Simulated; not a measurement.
# SiHClF2 (SMILES F[SiH](F)Cl) at BLYP/6-311+G(d,p)

Aim: the vertical singlet–triplet gap of SiHClF2 at BLYP/6-311+G**, from 2 runs. 

The results are computed with an electronic-structure code.

44 further runs of the same task are left out: 44 set aside as unsound or not needed. Runs told in other sessions of the task aren't counted.

## (1) The molecule

SiHClF2 has 5 atoms, charge 0, and is taken as a singlet. As SMILES, `F[SiH](F)Cl`. The coordinates come from a PBE0-D4/def2-TZVP relaxation.

Bond lengths: F1–Si2 1.577 Å, Si2–F3 1.577 Å, Si2–Cl4 2.018 Å, Si2–H5 1.465 Å. Angles: F1–Si2–F3 107.6°, F1–Si2–Cl4 109.0°, F3–Si2–Cl4 109.0°, F1–Si2–H5 109.8°, F3–Si2–H5 109.8°, Cl4–Si2–H5 111.5°.

## (2) A single-point energy at BLYP/6-311+G(d,p)

run.yaml

```yaml
crystal:
  periodic: [false, false, false]
  atoms:
    - {symbol: F, position_ang: [-0.339600, -0.621400, 1.420100]}
    - {symbol: Si, position_ang: [0.095900, -0.000200, 0.037800]}
    - {symbol: F, position_ang: [-0.033500, 1.566800, 0.156500]}
    - {symbol: Cl, position_ang: [-1.157500, -0.656000, -1.401500]}
    - {symbol: H, position_ang: [1.484600, -0.363000, -0.254200]}
basis:
  gaussian:
    orbitals: 6-311+G_st__st_-spherical.json
hamiltonian:
  xc: {name: BLYP}
accuracy: high
output: {orbitals: {seedname: orbitals}}
```

The basis set 6-311+G** is read from a file made from the Basis Set Exchange's data (not shown).

Run with:

```console
$ dft run run.yaml --threads 1 --pin off --max-ram 3480MiB --events-out events.jsonl --progress --plain --runs-dir runs
```

The log of the run:

```text
Warning: RAYON_NUM_THREADS=1 ignored (pool sized by the plan → 1); use --threads N
Functional definition: BLYP
  name "BLYP"
  parameter beta = 0.0042
  parameter a = 0.04918
  parameter b = 0.132
  parameter c = 0.2533
  parameter d = 0.349
  exchange = b88_x(beta = beta)
  correlation = lyp_c(a = a, b = b, c = c, d = d)
1916 factors; integrals over basis functions are off by at most 4.4e-9 eV
mean field evaluation 1: about -25852.6621 eV, gradient 5.4e1 eV
mean field evaluation 2: about -25838.2695 eV, gradient 1.2e2 eV
mean field evaluation 4: about -25856.6377 eV, gradient 3.2e0 eV
mean field evaluation 8: about -25856.6561 eV, gradient 5.1e-2 eV
mean field evaluation 16: about -25856.6561 eV, gradient 9.7e-6 eV
mean field -25856.65607858 eV, -950.2145846168 hartree, gradient 4.2e-8 eV, S^2 0.000000; 0 other end points of the search recorded, 0 dependent functions left out
reference -25856.65613600 eV, -950.2145867269 hartree; 25, 25 occupied and 85, 85 virtual orbitals, 1916 factors
Total energy: -25856.65613600 eV, -950.2145867269 hartree
```


## (3) The triplet at the same level

job.yaml

```yaml
crystal:
  periodic: [false, false, false]
  atoms:
    - {symbol: F, position_ang: [-0.339600, -0.621400, 1.420100]}
    - {symbol: Si, position_ang: [0.095900, -0.000200, 0.037800]}
    - {symbol: F, position_ang: [-0.033500, 1.566800, 0.156500]}
    - {symbol: Cl, position_ang: [-1.157500, -0.656000, -1.401500]}
    - {symbol: H, position_ang: [1.484600, -0.363000, -0.254200]}
basis:
  gaussian: {orbitals: 6-311+G_st__st_-spherical.json}
magnetization: {spin_polarized: true, initial_magnetization: 2}
hamiltonian: {xc: {name: BLYP}}
accuracy: high
output: {orbitals: {seedname: orbitals}}
```

The basis set 6-311+G** is read from a file made from the Basis Set Exchange's data (not shown).

Run with:

```console
$ dft run job.yaml --threads 1 --pin off --max-ram 3480MiB --events-out events.jsonl --progress --plain --runs-dir runs
```

The log of the run:

```text
Warning: RAYON_NUM_THREADS=1 ignored (pool sized by the plan → 1); use --threads N
Functional definition: BLYP
  name "BLYP"
  parameter beta = 0.0042
  parameter a = 0.04918
  parameter b = 0.132
  parameter c = 0.2533
  parameter d = 0.349
  exchange = b88_x(beta = beta)
  correlation = lyp_c(a = a, b = b, c = c, d = d)
1916 factors; integrals over basis functions are off by at most 4.4e-9 eV
mean field evaluation 1: about -25842.1982 eV, gradient 4.3e1 eV
mean field evaluation 2: about -25789.5612 eV, gradient 1.3e2 eV
mean field evaluation 4: about -25844.7321 eV, gradient 2.2e1 eV
mean field evaluation 8: about -25848.6863 eV, gradient 5.6e-1 eV
mean field evaluation 16: about -25848.6878 eV, gradient 4.1e-3 eV
mean field evaluation 32: about -25848.6878 eV, gradient 1.6e-7 eV
mean field evaluation 64: about -25848.6663 eV, gradient 1.3e0 eV
mean field evaluation 96: about -25847.3368 eV, gradient 2.2e0 eV
mean field -25848.68781610 eV, -949.9217563720 hartree, gradient 2.9e-8 eV, S^2 2.002394; 10 other end points of the search recorded, 0 dependent functions left out
reference -25848.68786082 eV, -949.9217580152 hartree; 26, 24 occupied and 84, 86 virtual orbitals, 1916 factors
Total energy: -25848.68786082 eV, -949.9217580152 hartree
```


## (4) Outcome

At BLYP/6-311+G**:

```
                                        quantity          value
                           singlet: total energy  -950.21459 Eh
                            singlet: HOMO energy       -8.52 eV
                            singlet: LUMO energy       -0.64 eV
                          singlet: HOMO–LUMO gap        7.88 eV
                           triplet: total energy  -949.92176 Eh
     triplet: HOMO energy (highest over α and β)       -1.60 eV
                                   triplet: ⟨S²⟩          2.002
vertical energy of the triplet above the singlet       7.968 eV
```

At this shape the triplet lies 7.97 eV (769 kJ/mol) above the singlet.

Cost: of two timed runs behind this (inputs of 5 atoms), the shorter took 8.7 s of wall time and the longer 33 s, on one thread of Arm Neoverse V2. The hosts were shared, so the times are rough. The program was a development build.
